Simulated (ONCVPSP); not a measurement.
# Pseudopotential generation for Gd: ONCV, LDA (Perdew-Wang 92)

Aim: build the potential from the settings below, then test how well it stands in for the atom: other configurations, scattering, ghost states and the plane-wave cutoff that it needs.

Program: ONCVPSP 4.0.1. Reference atom: LDA (Perdew-Wang 92), scalar-relativistic, spherical and spin-unpolarised. All values are calculated.

### Step 1. Settings

Typed settings, in words:

* element: gadolinium (Gd, Z = 64)
* type: optimised norm-conserving Vanderbilt (ONCV)
* frozen core: [Kr] 4d10
* valence charge: 18
* reference configuration: 4f7 5s2 5p6 5d1 6s1.5 (charge +0.5)
* partial waves: 5s+6s: rc 2.25 bohr, ncon 4, nbas 8, qcut 6 1/bohr, 2 projectors; 5p: rc 2.10 bohr, ncon 4, nbas 7, qcut 7.8 1/bohr, 1 projector; 5d: rc 2.80 bohr, ncon 5, nbas 9, qcut 6.7 1/bohr, 2 projectors, debl 2 Ha; 4f: rc 0.90 bohr, ncon 5, nbas 10, qcut 16.5 1/bohr, 2 projectors, debl 3.4 Ha
* local potential: polynomial inside 0.65 bohr (lpopt 5, dvloc0 4 Ha)
* core correction: Teter function, fcfact 4.5, rcfact 1.7

### Step 2. Generating the potential

Gd.dat

```
# ATOM AND REFERENCE CONFIGURATION
# atsym  z   nc   nv     iexc    psfile
  Gd 64.00    9    5  -001012      upf
#
#   n    l    f
    1    0    2.00
    2    0    2.00
    2    1    6.00
    3    0    2.00
    3    1    6.00
    3    2   10.00
    4    0    2.00
    4    1    6.00
    4    2   10.00
    4    3    7.00
    5    0    2.00
    5    1    6.00
    5    2    1.00
    6    0    1.50
#
# PSEUDOPOTENTIAL AND OPTIMIZATION
# lmax
    3
#
#   l,   rc,      ep,       ncon, nbas, qcut
    0    2.25    0.00    4    8    6.00
    1    2.10    0.00    4    7    7.80
    2    2.80    0.00    5    9    6.70
    3    0.90    0.00    5   10   16.50
#
# LOCAL POTENTIAL
# lloc, lpopt,  rc(5),   dvloc0
    4    5    0.65    4.00
#
# VANDERBILT-KLEINMAN-BYLANDER PROJECTORs
# l, nproj, debl
    0    2    1.50
    1    1    3.80
    2    2    2.00
    3    2    3.40
#
# MODEL CORE CHARGE
# icmod, fcfact, rcfact
    3    4.50    1.70
#
# LOG DERIVATIVE ANALYSIS
# epsh1, epsh2, depsh
   -3.00    5.00    0.02
#
# OUTPUT GRID
# rlmax, drl
    6.00    0.01
#
# TEST CONFIGURATIONS
# ncnf
    4
# nvcnf
#   n    l    f
    5
    4    3    7.00
    5    0    2.00
    5    1    6.00
    5    2    1.00
    6    0    2.00
#
    5
    4    3    7.00
    5    0    2.00
    5    1    6.00
    5    2    1.00
    6    0    1.00
#
    5
    4    3    7.00
    5    0    2.00
    5    1    6.00
    5    2    1.00
    6    0    0.00
#
    5
    4    3    8.00
    5    0    2.00
    5    1    6.00
    5    2    0.00
    6    0    1.00
#
```

Started as:

```sh
$ oncvpsp.x < Gd.dat > Gd.out
```

Output in Gd.out (without the consistency checks and plot data):

```text
ONCVPSP  (Optimized Norm-Conservinng Vanderbilt PSeudopotential)
scalar-relativistic version 4.0.1

#   n    l    f        energy (Ha)
    1    0    2.00    -1.8396956E+03
    2    0    2.00    -3.0389332E+02
    2    1    6.00    -2.7055946E+02
    3    0    2.00    -6.7438945E+01
    3    1    6.00    -5.7112857E+01
    3    2   10.00    -4.3452075E+01
    4    0    2.00    -1.3654061E+01
    4    1    6.00    -1.0248074E+01
    4    2   10.00    -5.5358099E+00
    4    3    7.00    -4.3961727E-01
    5    0    2.00    -1.9453123E+00
    5    1    6.00    -1.1179975E+00
    5    2    1.00    -2.0365624E-01
    6    0    1.50    -2.5078269E-01

Reference configufation results
  iterations    31
  all-electron total energy (Ha)   -1.12634644D+04

Begin loop to  construct optimized pseudo wave functions
and semi-local pseudopoentials for all angular momenta

Calculating optimized projector #   1

 for l=   0

    Fraction of norm inside rc  0.965323
    Optimizing pswf for qcut=   5.99 a_B^-1,  ecut=  17.95 Ha
    Residual kinetic energy error=  2.63D-07 Ha

    Energy error per electron        Cutoff
         Ha          eV             Ha
         0.01000     0.27211        8.07
         0.00100     0.02721       11.20
         0.00010     0.00272       13.51
         0.00001     0.00027       15.48

Calculating optimized projector #   2

 for l=   0

    Fraction of norm inside rc  0.086049
    Optimizing pswf for qcut=   5.99 a_B^-1,  ecut=  17.95 Ha
    Residual kinetic energy error=  5.85D-07 Ha

    Energy error per electron        Cutoff
         Ha          eV             Ha
         0.01000     0.27211        5.82
         0.00100     0.02721       10.50
         0.00010     0.00272       13.31
         0.00001     0.00027       15.63

Calculating optimized projector #   1

 for l=   1

    Fraction of norm inside rc  0.845995
    Optimizing pswf for qcut=   7.79 a_B^-1,  ecut=  30.36 Ha
    Residual kinetic energy error=  5.61D-08 Ha

    Energy error per electron        Cutoff
         Ha          eV             Ha
         0.01000     0.27211       10.08
         0.00100     0.02721       16.11
         0.00010     0.00272       20.21
         0.00001     0.00027       23.47

   Wellstate for l =  2  n =  8
     eigenvalue =   1.7963
     asymptotic potential =   2.2963
     half-point radius =  5.8022

Calculating optimized projector #   1

 for l=   2

    Fraction of norm inside rc  0.620570
    Optimizing pswf for qcut=   6.70 a_B^-1,  ecut=  22.45 Ha
    Residual kinetic energy error=  3.56D-09 Ha

    Energy error per electron        Cutoff
         Ha          eV             Ha
         0.01000     0.27211        6.09
         0.00100     0.02721        8.45
         0.00010     0.00272       10.38
         0.00001     0.00027       11.96

Calculating optimized projector #   2

 for l=   2

    Fraction of norm inside rc  0.164737
    Optimizing pswf for qcut=   6.70 a_B^-1,  ecut=  22.45 Ha
    Residual kinetic energy error=  2.68D-09 Ha

    Energy error per electron        Cutoff
         Ha          eV             Ha
         0.01000     0.27211        7.45
         0.00100     0.02721        9.83
         0.00010     0.00272       11.78
         0.00001     0.00027       13.42

   Wellstate for l =  3  n =  6
     eigenvalue =   2.9604
     asymptotic potential =   3.4604
     half-point radius =  2.8396

Calculating optimized projector #   1

 for l=   3

    Fraction of norm inside rc  0.637872
    Optimizing pswf for qcut=  16.49 a_B^-1,  ecut= 136.00 Ha
    Residual kinetic energy error=  1.52D-03 Ha

    Energy error per electron        Cutoff
         Ha          eV             Ha
         0.01000     0.27211      120.27
         0.00100     0.02721      159.48
         0.00010     0.00272      482.73
         0.00001     0.00027      541.10

Calculating optimized projector #   2

 for l=   3

    Fraction of norm inside rc  0.047018
    Optimizing pswf for qcut=  16.49 a_B^-1,  ecut= 136.00 Ha
    Residual kinetic energy error=  6.13D-04 Ha

    Energy error per electron        Cutoff
         Ha          eV             Ha
         0.01000     0.27211      111.29
         0.00100     0.02721      131.98
         0.00010     0.00272      198.35
         0.00001     0.00027      495.92

Construct Vanderbilt / Kleinmman-Bylander projectors

B matrix Hermiticity error, ll=   0
   1   2    1.5276E-04

  Orthonormal projector coefficients  2.3676E+01  1.3225E+00

B matrix Hermiticity error, ll=   2
   1   2    8.6384E-05

  Orthonormal projector coefficients  9.7789E+00  6.1379E-01

B matrix Hermiticity error, ll=   3
   1   2   -7.0165E-04

  Orthonormal projector coefficients -2.1071E+01 -8.0200E+00

Model core correction analysis
  based on d2Exc/dn_idn_j

d2excae - all-electron derivatives

   -1.970712D-02   -1.218396D-02   -9.342349D-03   -3.521871D-03
   -1.359964D-03
   -1.218378D-02   -2.360818D-02   -2.103843D-02   -9.014020D-03
   -2.110038D-03
   -9.342200D-03   -2.103842D-02   -2.123562D-02   -1.236846D-02
   -3.720094D-03
   -3.521757D-03   -9.013959D-03   -1.236819D-02   -1.792241D-02
   -1.630015D-02
   -1.359825D-03   -2.109945D-03   -3.719535D-03   -1.629303D-02
   -2.652516D-02

d2excps - pseudofunction derivatives with no core correction

   -5.049342D-02   -2.294566D-02   -1.361006D-02   -4.123482D-03
   -2.368565D-03
   -2.294608D-02   -2.553242D-02   -2.240471D-02   -9.411080D-03
   -2.358592D-03
   -1.361011D-02   -2.240466D-02   -2.316174D-02   -1.304343D-02
   -3.837970D-03
   -4.123405D-03   -9.411022D-03   -1.304319D-02   -1.817788D-02
   -1.633423D-02
   -2.368505D-03   -2.358512D-03   -3.837414D-03   -1.632712D-02
   -2.655009D-02

rms 2nd derivative error    7.017738E-03

rmatch, rhocmatch    0.9206   11.4580

Teter function model core charge with specified parameters

d2excps - pseudofunction derivatives with core correction

   -3.037483D-02   -1.382182D-02   -8.622361D-03   -3.034773D-03
   -1.592150D-03
   -1.382186D-02   -1.649463D-02   -1.550248D-02   -7.382460D-03
   -1.783724D-03
   -8.622320D-03   -1.550239D-02   -1.712296D-02   -1.102527D-02
   -3.465310D-03
   -3.034666D-03   -7.382293D-03   -1.102490D-02   -1.733964D-02
   -1.622730D-02
   -1.592017D-03   -1.783610D-03   -3.464740D-03   -1.622019D-02
   -2.649088D-02

rms 2nd derivative error    3.220080E-03

Pseudoatom total energy -111.872368

Diagnostic tests using Vanderbilt-Kleinman-Bylander pseudopotentials
  1 or more projectors used as specified by nproj input data

   l    rcore       rmatch      e in        delta e   norm test  slope test

   0   2.2581121   2.3266733  -1.9453123   0.0000009   1.0001348   1.0001259
   0   2.2581121   2.3266733  -0.2507827   0.0000014   1.0000242   1.0000201

   1   2.1016952   2.1655072  -1.1179975  -0.0000021   0.9999968   1.0000033

   2   2.8007401   2.8857766  -0.2036562  -0.0000002   1.0000191   1.0000208
   2   2.8007401   2.8857766   1.7963438   0.0000138   1.0003430   1.0003430

   3   0.9041791   0.9316319  -0.4396173   0.0000912   1.0003089   1.0002004
   3   0.9041791   0.9316319   2.9603827  -0.0000327   1.0007850   1.0007850

 Testing for bound ghosts
   n   l    E NL Schr. Eq   E Basis Diag.   E Cutoff

       0                      -24.420912     51.95  WARNING - GHOST(-)
   1   0       -1.945311       -1.945278     51.95
   2   0       -0.250781       -0.233744     51.95

       1                      -12.787604     35.20  WARNING - GHOST(-)
   2   1       -1.118000       -1.117976     35.20

   3   2       -0.203656       -0.202865     56.47

   4   3       -0.439526       -0.422120    746.62

 Testing for highly-localized positive-energy ghosts
       l    <radius>/rc     E Basis Diag.   E Cutoff

       0        0.847289        3.170384     51.95  WARNING - GHOST(+)

       2        0.172528        2.043716     56.47  WARNING - GHOST(+)

Test configuration 0

   n   l     f        eae           eps        diff
   1   0  2.0000-1839.69557028
   2   0  2.0000 -303.89331559
   2   1  6.0000 -270.55945918
   3   0  2.0000  -67.43894520
   3   1  6.0000  -57.11285711
   3   2 10.0000  -43.45207452
   4   0  2.0000  -13.65406070
   4   1  6.0000  -10.24807370
   4   2 10.0000   -5.53580992
   4   3  7.0000   -0.43961727   -0.43952603    9.12D-05
   5   0  2.0000   -1.94531231   -1.94531138    9.35D-07
   5   1  6.0000   -1.11799749   -1.11799962   -2.13D-06
   5   2  1.0000   -0.20365624   -0.20365646   -2.21D-07
   6   0  1.5000   -0.25078269   -0.25078132    1.38D-06

    Total energies and differences
      AE_ref= -1.12634644D+04  AE_tst= -1.12634644D+04  dif=  0.00D+00
      PS_ref= -1.11872368D+02  PS_tst= -1.11872368D+02  dif=  1.42D-13
      PSP excitation error= -1.42D-13

Test configuration 1

   n   l     f        eae           eps        diff
   1   0  2.0000-1839.58252182
   2   0  2.0000 -303.78076381
   2   1  6.0000 -270.44687651
   3   0  2.0000  -67.32651584
   3   1  6.0000  -57.00042474
   3   2 10.0000  -43.33965182
   4   0  2.0000  -13.54158112
   4   1  6.0000  -10.13558318
   4   2 10.0000   -5.42331933
   4   3  7.0000   -0.32718721   -0.32669722    4.90D-04
   5   0  2.0000   -1.83279026   -1.83276009    3.02D-05
   5   1  6.0000   -1.00566899   -1.00574561   -7.66D-05
   5   2  1.0000   -0.09886336   -0.09891050   -4.71D-05
   6   0  2.0000   -0.15689338   -0.15688055    1.28D-05

    Total energies and differences
      AE_ref= -1.12634644D+04  AE_tst= -1.12635660D+04  dif= -1.02D-01
      PS_ref= -1.11872368D+02  PS_tst= -1.11973988D+02  dif= -1.02D-01
      PSP excitation error=  2.21D-05

Test configuration 2

   n   l     f        eae           eps        diff
   1   0  2.0000-1839.82009663
   2   0  2.0000 -304.01721131
   2   1  6.0000 -270.68339737
   3   0  2.0000  -67.56258686
   3   1  6.0000  -57.23650401
   3   2 10.0000  -43.57572353
   4   0  2.0000  -13.77776827
   4   1  6.0000  -10.37180183
   4   2 10.0000   -5.65954852
   4   3  7.0000   -0.56322899   -0.56361636   -3.87D-04
   5   0  2.0000   -2.06898949   -2.06902155   -3.21D-05
   5   1  6.0000   -1.24118815   -1.24110860    7.95D-05
   5   2  1.0000   -0.31765592   -0.31759744    5.85D-05
   6   0  1.0000   -0.35074742   -0.35076266   -1.52D-05

    Total energies and differences
      AE_ref= -1.12634644D+04  AE_tst= -1.12633143D+04  dif=  1.50D-01
      PS_ref= -1.11872368D+02  PS_tst= -1.11722194D+02  dif=  1.50D-01
      PSP excitation error= -4.31D-05

Test configuration 3

   n   l     f        eae           eps        diff
   1   0  2.0000-1840.09721170
   2   0  2.0000 -304.29259313
   2   1  6.0000 -270.95890160
   3   0  2.0000  -67.83707025
   3   1  6.0000  -57.51100440
   3   2 10.0000  -43.85025930
   4   0  2.0000  -14.05243533
   4   1  6.0000  -10.64653880
   4   2 10.0000   -5.93433578
   4   3  7.0000   -0.83755099   -0.83925235   -1.70D-03
   5   0  2.0000   -2.34336610   -2.34349879   -1.33D-04
   5   1  6.0000   -1.51360739   -1.51334457    2.63D-04
   5   2  1.0000   -0.56611276   -0.56590239    2.10D-04

    Total energies and differences
      AE_ref= -1.12634644D+04  AE_tst= -1.12628597D+04  dif=  6.05D-01
      PS_ref= -1.11872368D+02  PS_tst= -1.11267417D+02  dif=  6.05D-01
      PSP excitation error= -2.07D-04

Test configuration 4

   n   l     f        eae           eps        diff
   1   0  2.0000-1839.58440658
   2   0  2.0000 -303.76263721
   2   1  6.0000 -270.43183308
   3   0  2.0000  -67.27703251
   3   1  6.0000  -56.95163263
   3   2 10.0000  -43.29399975
   4   0  2.0000  -13.50767715
   4   1  6.0000  -10.10730231
   4   2 10.0000   -5.40457094
   4   3  8.0000   -0.34752701   -0.34484401    2.68D-03
   5   0  2.0000   -1.93374096   -1.92658271    7.16D-03
   5   1  6.0000   -1.13218110   -1.13576087   -3.58D-03
   6   0  1.0000   -0.32692182   -0.32655458    3.67D-04

    Total energies and differences
      AE_ref= -1.12634644D+04  AE_tst= -1.12634751D+04  dif= -1.06D-02
      PS_ref= -1.11872368D+02  PS_tst= -1.11878256D+02  dif= -5.89D-03
      PSP excitation error= -4.75D-03
```

It took 7.6 s on 1 thread, shared host.

Partial waves on a coarse radial grid (AE all-electron, PS pseudo):

```tsv
r (bohr)	5d AE	5d PS
0.140	0.1771	0.0016
0.280	-0.0471	0.0122
0.420	-0.2533	0.0385
0.560	-0.2452	0.0837
0.700	-0.1104	0.1475
0.840	0.0614	0.2257
0.980	0.2239	0.3117
1.120	0.3592	0.3973
1.260	0.4635	0.4754
1.400	0.5392	0.5404
1.540	0.5907	0.5893
1.680	0.6226	0.6218
1.820	0.6391	0.6394
1.960	0.6438	0.6445
2.100	0.6396	0.6403
2.240	0.6289	0.6293
2.380	0.6134	0.6135
2.520	0.5946	0.5946
2.660	0.5734	0.5734
2.800	0.5508	0.5508
2.940	0.5273	0.5273
3.080	0.5034	0.5034
3.220	0.4794	0.4794
3.360	0.4556	0.4556
3.500	0.4322	0.4322
3.640	0.4092	0.4092
```

Densities times 4π (e/bohr³); a dash where the program caps the true core:

```tsv
r (bohr)	pseudo valence	true core	model core
0.140	2.251	–	50.27
0.420	40.7	201.8	41
0.700	20.52	56.22	27.04
0.980	9.914	7.266	14.15
1.260	5.86	0.8182	5.678
1.540	3.227	0.09335	1.634
1.820	1.593	0.01102	0.2916
2.100	0.7636	0.001351	0.02066
2.380	0.3876	0.0001704	8.364e-05
2.660	0.2179	2.195e-05	0.001026
2.940	0.1362	2.867e-06	0.0001606
3.220	0.09224	4e-07	1.459e-05
3.500	0.06538	7.427e-08	4.476e-05
```

### Step 3. Transferability, from the output's test configurations

Energies count from the reference configuration 4f7 5s2 5p6 5d1 6s1.5; the error is all-electron less pseudo.

| valence configuration | charge | ΔE all-electron (eV) | error AE − PS (meV) |
| --- | --- | --- | --- |
| 4f7 5s2 5p6 5d1 6s2 | 0 | -2.765 | +0.6 |
| 4f7 5s2 5p6 5d1 6s1 | +1 | 4.085 | -1.2 |
| 4f7 5s2 5p6 5d1 6s0 | +2 | 16.456 | -5.6 |
| 4f8 5s2 5p6 5d0 6s1 | +1 | -0.289 | -129 |

### Step 4. Logarithmic derivatives

Taken from the files of the generation run. The phase is arctan(r·R′/R) of the radial function R, unwrapped, with energies in Ha. A pole is an energy at which the radial function vanishes at the test radius. The pseudo phase is shifted by a multiple of π to meet the all-electron one at the reference energy. Levels narrower than the energy grid can be missing from the poles. The last column is the largest difference on the grid between −0.5 and +0.5 Ha.

| channel | radius (bohr) | reference (Ha) | poles AE | poles PS | window around the reference with phases within 0.05 rad (Ha) | largest difference near zero (rad) |
| --- | --- | --- | --- | --- | --- | --- |
| s | 2.29 | -0.25 | -1.77, 3.18 | -1.77, 2.78, 4.05 | below 2.9 | 0.002 |
| p | 2.13 | -1.12 | -0.56 | -0.57, 3.86 | below 0.7 | 0.020 |
| d | 2.83 | -0.20 | 0.20, 3.16 | 0.20, 3.16 | the whole range | 0.000 |
| f | 0.92 | -0.44 | 2.42 | 2.42 | the whole range | 0.000 |

Phases (rad) along the scan:

```tsv
E (Ha)	p AE	p PS	s AE	s PS
-2.98	1.238	1.237	1.239	1.239
-2.54	1.154	1.152	1.074	1.073
-2.10	0.962	0.958	-0.728	-0.728
-1.66	0.220	0.211	-1.639	-1.639
-1.22	-1.128	-1.128	-1.795	-1.795
-0.78	-1.490	-1.491	-1.929	-1.929
-0.34	-1.635	-1.639	-2.150	-2.150
0.10	-1.740	-1.752	-2.718	-2.718
0.54	-1.857	-1.891	-3.772	-3.775
0.98	-2.046	-2.167	-4.278	-4.282
1.42	-2.505	-3.042	-4.471	-4.476
1.86	-3.544	-4.086	-4.569	-4.576
2.30	-4.176	-4.414	-4.630	-4.644
2.74	-4.404	-4.549	-4.675	-4.706
3.18	-4.515	-4.628	-4.712	-4.887
3.62	-4.581	-4.685	-4.746	-7.777
4.06	-4.626	-4.735	-4.782	-7.856
4.50	-4.660	-4.791	-4.823	-7.897
4.94	-4.689	-4.868	-4.881	-7.936
```

### Step 5. Convergence and ghost test

From the same output: the cutoffs (Ha) at which the residual kinetic energy of the hardest occupied pseudo-wave falls to 1 and 0.1 mHa per electron are 159 Ha and 483 Ha.

The program's own ghost test: GHOST(-) flagged for s at -664.5 eV, p at -348.0 eV; GHOST(+) flagged for s at 86.3 eV, d at 55.6 eV.

Cutoff (Ha) at which the first wave of each channel reaches a given error (Ha per electron):

```tsv
error	s	p	d	f
1.0e-02	8.1	10.1	6.1	120.3
3.2e-03	9.8	13.5	7.3	129.4
1.0e-03	11.2	16.1	8.4	159.5
3.2e-04	12.5	18.3	9.5	342.8
1.0e-04	13.5	20.2	10.4	482.7
3.2e-05	14.6	21.9	11.2	517.1
1.0e-05	15.5	23.5	12.0	541.1
```

### Step 6. Summary of results

| quantity | value |
| --- | --- |
| cutoffs for 1 and 0.1 mHa per electron, occupied waves | 159 Ha and 483 Ha |
| bound ghosts | s at -664.53 eV, p at -347.97 eV |
| GHOST(+) flags | s at 86 eV, d at 56 eV |
| largest test error (AE − PS) | -129 meV, for 4f8 5s2 5p6 5d0 6s1 |
| largest phase difference near zero energy, channels read | 0.020 rad |
| rms error of d²Exc/dn², without and with the model core | 7.02 and 3.22 mHa |

**Reading.** It has a bound ghost (s, p), a state that the atom doesn't have, and that rules the file out. By total energies transferability is poor: the largest error is 129 meV on 0.3 eV, for 4f8 5s2 5p6 5d0 6s1. By its cutoff, 159 Ha for the looser tolerance, it is very hard. The tighter tolerance needs 483 Ha, and converged work needs a cutoff nearer that. At the looser tolerance the 4f wave is the slowest; 5p needs 16 Ha. Near zero energy the phases of the channels with partial waves agree within 0.020 rad. The program also flags highly localised states, GHOST(+) (s, d). These are tests on the free atom; a crystal test is still owed.
